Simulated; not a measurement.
# GaBPN: the cost of one run

Method: DFT PBE, scalar-relativistic, plane waves, PAW.

## 1. The structure to begin with

The structure is tetragonal, space group P4/nmm (No. 129). Conventional cell: a = 3.706 Å, b = 3.706 Å, c = 7.411 Å, α = 90.00°, β = 90.00°, γ = 90.00°. Ga (site symmetry 4mm) has 4 N at 2.09 Å in its first shell of neighbours. Around B (site symmetry -4m2) lie 4 P at 2.23 Å. P (site symmetry 4mm) is surrounded by 4 B at 2.23 Å. N (site symmetry -4m2) is surrounded by 4 Ga at 2.09 Å.

Structure file:

```xyz
8
Lattice="3.7063 0.0000 0.0000 0.0000 3.7063 0.0000 0.0000 0.0000 7.4109" Properties=species:S:1:pos:R:3 pbc="T T T"
Ga    1.8531    0.0000    0.9750
Ga    0.0000    1.8531    6.4358
B     0.0000    0.0000    3.7054
B     1.8531    1.8531    3.7054
P     1.8531    0.0000    4.9465
P     0.0000    1.8531    2.4643
N     0.0000    0.0000    0.0000
N     1.8531    1.8531    0.0000
```

A structure generator made this guess: species swapped into a database cell of DyAsRuO (P4/nmm, No. 129), with Ga on the Dy sites, P on the As sites, B on the Ru sites and N on the O sites. The dimensions are guesses.

## 2. The guess as it stands, on a coarse mesh

input.yaml reads:

```yaml
crystal:
  lattice:
    - [3.70627729, 0.0, 0.0]
    - [0.0, 3.70627729, 0.0]
    - [0.0, 0.0, 7.41085648]
  atoms:
    - { symbol: Ga, position: [0.5, 0.0, 0.13157] }
    - { symbol: Ga, position: [0.0, 0.5, 0.86843] }
    - { symbol: B, position: [0.0, 0.0, 0.5] }
    - { symbol: B, position: [0.5, 0.5, 0.5] }
    - { symbol: P, position: [0.5, 0.0, 0.66746998] }
    - { symbol: P, position: [0.0, 0.5, 0.33253002] }
    - { symbol: "N", position: [0.0, 0.0, 0.0] }
    - { symbol: "N", position: [0.5, 0.5, 0.0] }
basis:
  ecutwfc: 420
kpoints:
  mp_grid: { grid: [6, 6, 4] }
hamiltonian:
  xc: pbe
scf:
  occupations: { method: gaussian, width: 0.1 }
  lower_state_search: "off"
output:
  forces: true
  stress: true
  eigenvalues: true
```

Run with:

```sh
$ dft run input.yaml --threads 1 --pin off --max-ram 2560MiB --backend cpu --events-out ev --progress --plain --runs-dir out
```

Q: Estimate wall time and peak memory on 1 thread of Intel Xeon at 2.50GHz (Skylake/Cascade Lake), shared host.

About 14 s, with a peak of 0.42 GiB.
